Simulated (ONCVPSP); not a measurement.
**An ONCV potential for arsenic, from input to tests**

Task: generate the file, and judge it by its errors in other configurations, its logarithmic derivatives, its ghosts and its cutoff.

Method: ONCVPSP 4.0.1, PBEsol, scalar-relativistic.

## Step 1: Starting point

The settings as typed:

```json
{
  "element": "arsenic (As, Z = 33)",
  "type": "optimised norm-conserving Vanderbilt (ONCV)",
  "frozen core": "[Ar]",
  "valence charge": "15",
  "reference configuration": "3d10 4s2 4p3",
  "partial waves": "4s: rc 1.40 bohr, ncon 5, nbas 10, qcut 5.2 1/bohr, 2 projectors, debl 1 Ha; 4p: rc 1.80 bohr, ncon 4, nbas 7, qcut 4.7 1/bohr, 2 projectors, debl 0.8 Ha; 3d: rc 1.10 bohr, ncon 4, nbas 7, qcut 15.5 1/bohr, 2 projectors, debl 0.6 Ha",
  "local potential": "polynomial inside 1.10 bohr (lpopt 5, dvloc0 1 Ha)",
  "core correction": "Teter function, fcfact 1.5, rcfact 1.3"
}
```

## Step 2: Generation

Input file As.dat:

```
# ATOM AND REFERENCE CONFIGURATION
# atsym  z   nc   nv     iexc    psfile
  As 33.00    5    3  -116133      upf
#
#   n    l    f
    1    0    2.00
    2    0    2.00
    2    1    6.00
    3    0    2.00
    3    1    6.00
    3    2   10.00
    4    0    2.00
    4    1    3.00
#
# PSEUDOPOTENTIAL AND OPTIMIZATION
# lmax
    2
#
#   l,   rc,      ep,       ncon, nbas, qcut
    0    1.40    0.00    5   10    5.20
    1    1.80    0.00    4    7    4.70
    2    1.10    0.00    4    7   15.50
#
# LOCAL POTENTIAL
# lloc, lpopt,  rc(5),   dvloc0
    4    5    1.10    1.00
#
# VANDERBILT-KLEINMAN-BYLANDER PROJECTORs
# l, nproj, debl
    0    2    1.00
    1    2    0.80
    2    2    0.60
#
# MODEL CORE CHARGE
# icmod, fcfact, rcfact
    3    1.50    1.30
#
# LOG DERIVATIVE ANALYSIS
# epsh1, epsh2, depsh
   -3.00    5.00    0.02
#
# OUTPUT GRID
# rlmax, drl
    6.00    0.01
#
# TEST CONFIGURATIONS
# ncnf
    4
# nvcnf
#   n    l    f
    3
    3    2   10.00
    4    0    2.00
    4    1    2.00
#
    3
    3    2   10.00
    4    0    2.00
    4    1    1.00
#
    3
    3    2   10.00
    4    0    2.00
    4    1    0.00
#
    3
    3    2   10.00
    4    0    1.00
    4    1    3.00
#
```

On the command line:

```sh
$ oncvpsp.x < As.dat > As.out
```

The output, As.out (without the consistency checks and plot data):

```text
ONCVPSP  (Optimized Norm-Conservinng Vanderbilt PSeudopotential)
scalar-relativistic version 4.0.1

#   n    l    f        energy (Ha)
    1    0    2.00    -4.3033646E+02
    2    0    2.00    -5.4593339E+01
    2    1    6.00    -4.7884185E+01
    3    0    2.00    -6.9789104E+00
    3    1    6.00    -4.9048089E+00
    3    2   10.00    -1.4935959E+00
    4    0    2.00    -5.3298506E-01
    4    1    3.00    -1.9096982E-01

Reference configufation results
  iterations    24
  all-electron total energy (Ha)   -2.25920662D+03

Begin loop to  construct optimized pseudo wave functions
and semi-local pseudopoentials for all angular momenta

   Wellstate for l =  0  n =  5
     eigenvalue =   0.4670
     asymptotic potential =   0.9670
     half-point radius =  4.2010

Calculating optimized projector #   1

 for l=   0

    Fraction of norm inside rc  0.229854
    Optimizing pswf for qcut=   5.19 a_B^-1,  ecut=  13.45 Ha
    Residual kinetic energy error=  1.35D-03 Ha

    Energy error per electron        Cutoff
         Ha          eV             Ha
         0.01000     0.27211        6.80
         0.00100     0.02721       28.76
         0.00010     0.00272      139.79
         0.00001     0.00027      159.22

Calculating optimized projector #   2

 for l=   0

    Fraction of norm inside rc  0.097239
    Optimizing pswf for qcut=   5.19 a_B^-1,  ecut=  13.45 Ha
    Residual kinetic energy error=  3.35D-04 Ha

    Energy error per electron        Cutoff
         Ha          eV             Ha
         0.01000     0.27211        7.76
         0.00100     0.02721       11.45
         0.00010     0.00272       87.28
         0.00001     0.00027      188.12

   Wellstate for l =  1  n =  5
     eigenvalue =   0.6090
     asymptotic potential =   1.1090
     half-point radius =  4.5607

Calculating optimized projector #   1

 for l=   1

    Fraction of norm inside rc  0.257998
    Optimizing pswf for qcut=   4.71 a_B^-1,  ecut=  11.07 Ha
    Residual kinetic energy error=  2.09D-04 Ha

    Energy error per electron        Cutoff
         Ha          eV             Ha
         0.01000     0.27211        2.56
         0.00100     0.02721        8.49
         0.00010     0.00272       14.19
         0.00001     0.00027       38.28

Calculating optimized projector #   2

 for l=   1

    Fraction of norm inside rc  0.170900
    Optimizing pswf for qcut=   4.71 a_B^-1,  ecut=  11.07 Ha
    Residual kinetic energy error=  3.56D-04 Ha

    Energy error per electron        Cutoff
         Ha          eV             Ha
         0.01000     0.27211        2.96
         0.00100     0.02721        9.08
         0.00010     0.00272       31.32
         0.00001     0.00027       60.33

WARNING wellstate: negative energy specified for n= 4 l=  2
WARNING scattering state with energy  0.25000000
WARNING will be used for the first projector

   Wellstate for l =  2  n =  4
     eigenvalue =   0.2500
     asymptotic potential =   0.7500
     half-point radius =  6.0031

Calculating optimized projector #   1

 for l=   2

    Fraction of norm inside rc  0.888988
    Optimizing pswf for qcut=  15.49 a_B^-1,  ecut= 119.91 Ha
    Residual kinetic energy error=  8.14D-07 Ha

    Energy error per electron        Cutoff
         Ha          eV             Ha
         0.01000     0.27211       79.56
         0.00100     0.02721       92.60
         0.00010     0.00272      102.92
         0.00001     0.00027      111.03

Calculating optimized projector #   2

 for l=   2

    Fraction of norm inside rc  0.016687
    Optimizing pswf for qcut=  15.49 a_B^-1,  ecut= 119.91 Ha
    Residual kinetic energy error=  1.45D-07 Ha

    Energy error per electron        Cutoff
         Ha          eV             Ha
         0.01000     0.27211       57.85
         0.00100     0.02721       76.99
         0.00010     0.00272       92.04
         0.00001     0.00027      103.89

Construct Vanderbilt / Kleinmman-Bylander projectors

B matrix Hermiticity error, ll=   0
   1   2    5.7809E-05

  Orthonormal projector coefficients -3.9266E+01  5.4244E+00

B matrix Hermiticity error, ll=   1
   1   2    3.7047E-05

  Orthonormal projector coefficients  5.2736E+00  1.0463E+00

B matrix Hermiticity error, ll=   2
   1   2    1.4369E-04

  Orthonormal projector coefficients -2.1511E+01 -6.1848E+00

Model core correction analysis
  based on d2Exc/dn_idn_j

d2excae - all-electron derivatives

   -3.582505D-02   -6.031872D-03   -3.006464D-03
   -6.031519D-03   -3.106488D-02   -2.420341D-02
   -3.006420D-03   -2.420363D-02   -2.482947D-02

d2excps - pseudofunction derivatives with no core correction

   -5.631983D-02   -6.600014D-03   -3.054542D-03
   -6.599655D-03   -3.181592D-02   -2.457295D-02
   -3.054536D-03   -2.457339D-02   -2.496280D-02

rms 2nd derivative error    6.843826E-03

rmatch, rhocmatch    0.4537   74.8861

Teter function model core charge with specified parameters

d2excps - pseudofunction derivatives with core correction

   -5.183724D-02   -6.577525D-03   -3.046386D-03
   -6.577166D-03   -3.181567D-02   -2.457289D-02
   -3.046381D-03   -2.457333D-02   -2.496279D-02

rms 2nd derivative error    5.352503E-03

Pseudoatom total energy -107.759123

Diagnostic tests using Vanderbilt-Kleinman-Bylander pseudopotentials
  1 or more projectors used as specified by nproj input data

   l    rcore       rmatch      e in        delta e   norm test  slope test

   0   1.4053846   1.4480552  -0.5329851  -0.0000012   1.0000538   1.0000367
run_diag: lschvkbbe ERROR   2   1   0  60  4.67014939E-01  3.70313445E-01
   0   1.4053846   1.4480552   0.4670149  -0.0967015   0.0368729   0.0442425

   1   1.8068013   1.8616597  -0.1909698   0.0000004   1.0000262   1.0000053
   1   1.8068013   1.8616597   0.6090302   0.0000042   1.0001289   1.0001289

   2   1.1063078   1.1398977  -1.4935959  -0.0000137   1.0002385   1.0002670
   2   1.1063078   1.1398977   0.2500000   0.0000141   1.0003838   1.0003838

 Testing for bound ghosts
   n   l    E NL Schr. Eq   E Basis Diag.   E Cutoff

       0                       -8.844330    225.27  WARNING - GHOST(-)
   1   0       -0.532986       -0.515367    225.27

   2   1       -0.190969       -0.176417     67.53

   3   2       -1.493610       -1.493230    211.62

 Testing for highly-localized positive-energy ghosts
       l    <radius>/rc     E Basis Diag.   E Cutoff

Test configuration 0

   n   l     f        eae           eps        diff
   1   0  2.0000 -430.33645609
   2   0  2.0000  -54.59333899
   2   1  6.0000  -47.88418540
   3   0  2.0000   -6.97891045
   3   1  6.0000   -4.90480894
   3   2 10.0000   -1.49359592   -1.49360957   -1.37D-05
   4   0  2.0000   -0.53298506   -0.53298629   -1.23D-06
   4   1  3.0000   -0.19096982   -0.19096943    3.92D-07

    Total energies and differences
      AE_ref= -2.25920662D+03  AE_tst= -2.25920662D+03  dif=  0.00D+00
      PS_ref= -1.07759123D+02  PS_tst= -1.07759123D+02  dif= -1.69D-11
      PSP excitation error=  1.69D-11

Test configuration 1

   n   l     f        eae           eps        diff
   1   0  2.0000 -430.70007122
   2   0  2.0000  -54.95402540
   2   1  6.0000  -48.24525576
   3   0  2.0000   -7.33851464
   3   1  6.0000   -5.26437289
   3   2 10.0000   -1.85242548   -1.85060687    1.82D-03
   4   0  2.0000   -0.85928805   -0.85929929   -1.12D-05
   4   1  2.0000   -0.49084431   -0.49089387   -4.96D-05

    Total energies and differences
      AE_ref= -2.25920662D+03  AE_tst= -2.25887006D+03  dif=  3.37D-01
      PS_ref= -1.07759123D+02  PS_tst= -1.07422494D+02  dif=  3.37D-01
      PSP excitation error= -6.91D-05

Test configuration 2

   n   l     f        eae           eps        diff
   1   0  2.0000 -431.13499770
   2   0  2.0000  -55.38271398
   2   1  6.0000  -48.67472718
   3   0  2.0000   -7.76472608
   3   1  6.0000   -5.69044012
   3   2 10.0000   -2.27687320   -2.27169776    5.18D-03
   4   0  2.0000   -1.23077025   -1.23077628   -6.03D-06
   4   1  1.0000   -0.83408751   -0.83420751   -1.20D-04

    Total energies and differences
      AE_ref= -2.25920662D+03  AE_tst= -2.25821072D+03  dif=  9.96D-01
      PS_ref= -1.07759123D+02  PS_tst= -1.06762968D+02  dif=  9.96D-01
      PSP excitation error= -2.52D-04

Test configuration 3

   n   l     f        eae           eps        diff
   1   0  2.0000 -431.62955638
   2   0  2.0000  -55.86714637
   2   1  6.0000  -49.16040720
   3   0  2.0000   -8.24496908
   3   1  6.0000   -6.17039399
   3   2 10.0000   -2.75414620   -2.74395063    1.02D-02
   4   0  2.0000   -1.63395919   -1.63372614    2.33D-04

    Total energies and differences
      AE_ref= -2.25920662D+03  AE_tst= -2.25719190D+03  dif=  2.01D+00
      PS_ref= -1.07759123D+02  PS_tst= -1.05743899D+02  dif=  2.02D+00
      PSP excitation error= -5.01D-04

Test configuration 4

   n   l     f        eae           eps        diff
   1   0  2.0000 -430.76353374
   2   0  2.0000  -55.01543961
   2   1  6.0000  -48.30652653
   3   0  2.0000   -7.40140620
   3   1  6.0000   -5.32696659
   3   2 10.0000   -1.91337433   -1.91193665    1.44D-03
   4   0  1.0000   -0.89243358   -0.89239129    4.23D-05
   4   1  3.0000   -0.51744571   -0.51742862    1.71D-05

    Total energies and differences
      AE_ref= -2.25920662D+03  AE_tst= -2.25849834D+03  dif=  7.08D-01
      PS_ref= -1.07759123D+02  PS_tst= -1.07050775D+02  dif=  7.08D-01
      PSP excitation error= -6.33D-05
```

It took 3.4 s on 1 thread of AMD EPYC 9R45, shared host.

The projector energies used in the d channel were -1.494, 0.250 Ha; the program set a typed value aside.

All-electron and pseudo partial waves u(r) = r·R(r), from the program's wave files:

```
r (bohr)    4s AE   4s PS    4p AE   4p PS
   0.090   0.1475  0.0109   0.1661  0.0025
   0.180   0.1778  0.0223   0.0778  0.0101
   0.270  -0.0943  0.0398  -0.1132  0.0232
   0.360  -0.3112  0.0689  -0.2437  0.0422
   0.450  -0.3775  0.1082  -0.2821  0.0672
   0.540  -0.3194  0.1547  -0.2479  0.0981
   0.630  -0.1881  0.2105  -0.1694  0.1345
   0.720  -0.0251  0.2783  -0.0690  0.1757
   0.810   0.1417  0.3527   0.0383  0.2211
   0.900   0.2966  0.4253   0.1433  0.2700
   0.990   0.4315  0.4945   0.2407  0.3216
   1.080   0.5433  0.5651   0.3278  0.3748
   1.170   0.6320  0.6363   0.4037  0.4280
   1.260   0.6990  0.6993   0.4684  0.4792
   1.350   0.7469  0.7468   0.5224  0.5262
   1.440   0.7778  0.7778   0.5663  0.5673
   1.530   0.7945  0.7945   0.6012  0.6013
   1.620   0.7992  0.7992   0.6278  0.6278
   1.710   0.7941  0.7941   0.6471  0.6471
   1.800   0.7810  0.7810   0.6599  0.6599
   1.890   0.7617  0.7616   0.6671  0.6671
   1.980   0.7375  0.7375   0.6695  0.6695
   2.070   0.7098  0.7098   0.6676  0.6676
   2.160   0.6796  0.6796   0.6623  0.6623
   2.250   0.6478  0.6477   0.6539  0.6539
   2.340   0.6150  0.6149   0.6432  0.6431
```

Densities times 4π (e/bohr³); a dash where the program caps the true core:

```
r (bohr)  pseudo valence  true core  model core
   0.090           1.008          –       104.3
   0.270           38.72      248.3        57.1
   0.450           74.74      75.75       15.76
   0.630           41.98       34.2        1.71
   0.810           14.85      11.23      0.0236
   0.990           6.074      3.264    0.002346
   1.170           3.155     0.9086   5.445e-06
   1.350           1.978     0.2497   7.149e-05
   1.530           1.394    0.06875   5.919e-06
   1.710           1.032    0.01898   2.064e-06
   1.890          0.7748    0.00529           0
   2.070          0.5816   0.001485           0
   2.250          0.4348  0.0004203           0
```

## Step 3: The configuration tests of the same run

Energies count from the reference configuration 3d10 4s2 4p3; the error is all-electron less pseudo.

| valence configuration | charge | ΔE all-electron (eV) | error AE − PS (meV) |
| --- | --- | --- | --- |
| 3d10 4s2 4p2 | +1 | 9.158 | -1.9 |
| 3d10 4s2 4p1 | +2 | 27.100 | -6.9 |
| 3d10 4s2 4p0 | +3 | 54.823 | -14 |
| 3d10 4s1 4p3 | +1 | 19.273 | -1.7 |

## Step 4: Does it scatter like the atom?

Taken from the files of the generation run. The phase is arctan(r·R′/R) of the radial function R, unwrapped, with energies in Ha. A pole is an energy at which the radial function vanishes at the test radius. The pseudo phase is shifted by a multiple of π to meet the all-electron one at the reference energy. Levels narrower than the energy grid can be missing from the poles. The last column is the largest difference on the grid between −0.5 and +0.5 Ha.

| channel | radius (bohr) | reference (Ha) | poles AE | poles PS | window around the reference with phases within 0.05 rad (Ha) | largest difference near zero (rad) |
| --- | --- | --- | --- | --- | --- | --- |
| s | 1.42 | -0.53 | 4.47 | 4.29 | the whole range | 0.000 |
| p | 1.83 | -0.19 | 2.15 | 2.13 | below 3.5 | 0.000 |
| d | 1.12 | -1.49 | -0.66 | -0.66 | the whole range | 0.000 |

Phases (rad) along the scan:

```
E (Ha)    s AE    s PS    p AE    p PS
 -2.98   1.039   1.036   1.240   1.237
 -2.54   0.942   0.941   1.191   1.189
 -2.10   0.801   0.800   1.120   1.118
 -1.66   0.584   0.583   1.006   1.004
 -1.22   0.251   0.251   0.795   0.794
 -0.78  -0.187  -0.187   0.351   0.350
 -0.34  -0.603  -0.603  -0.409  -0.409
  0.10  -0.899  -0.899  -0.972  -0.972
  0.54  -1.091  -1.091  -1.240  -1.240
  0.98  -1.217  -1.217  -1.382  -1.382
  1.42  -1.305  -1.305  -1.471  -1.471
  1.86  -1.370  -1.370  -1.535  -1.536
  2.30  -1.420  -1.421  -1.587  -1.591
  2.74  -1.460  -1.462  -1.636  -1.645
  3.18  -1.494  -1.497  -1.686  -1.710
  3.62  -1.523  -1.528  -1.745  -1.819
  4.06  -1.549  -1.556  -1.827  -2.187
  4.50  -1.572  -1.585  -1.963  -4.157
  4.94  -1.595  -1.615  -2.249  -4.594
```

## Step 5: Plane-wave cutoff and ghosts

Read off the output, the cutoffs (Ha) at which the residual kinetic energy of the hardest occupied pseudo-wave falls to 1 and 0.1 mHa per electron: 93 Ha and 140 Ha.

The program's own ghost test: GHOST(-) flagged for s at -240.7 eV; no localised positive-energy state flagged.

Cutoff (Ha) at which the first wave of each channel reaches a given error (Ha per electron):

```
  error      s     p      d
1.0e-02    6.8   2.6   79.6
3.2e-03    8.7   6.1   86.8
1.0e-03   28.8   8.5   92.6
3.2e-04  117.3  10.5   98.1
1.0e-04  139.8  14.2  102.9
3.2e-05  151.1  30.5  107.1
1.0e-05  159.2  38.3  111.0
```

## Step 6: Summary of results

| quantity | value |
| --- | --- |
| cutoffs for 1 and 0.1 mHa per electron, occupied waves | 93 Ha and 140 Ha |
| bound ghosts | s at -240.67 eV |
| GHOST(+) flags | none at low energy |
| largest test error (AE − PS) | -14 meV, for 3d10 4s2 4p0 |
| largest phase difference near zero energy, channels read | 0.000 rad |
| rms error of d²Exc/dn², without and with the model core | 6.84 and 5.35 mHa |
| projector energies reset by the program | d: -1.494, 0.250 Ha |

It has a bound ghost (s), a state that the atom doesn't have, and that rules the file out. The worst unpolarised test, 3d10 4s2 4p0, is off by 14 meV on 54.8 eV; by total energies transferability rates as good. Atomic tests can pass in spite of a ghost, since they solve only for the levels asked. The potential is very hard: the looser tolerance needs 93 Ha. At the looser tolerance the 3d wave is the slowest; 4s needs 29 Ha. Near zero energy the phases of the channels with partial waves agree within 0.001 rad. These are tests on the free atom; a crystal test is still owed.
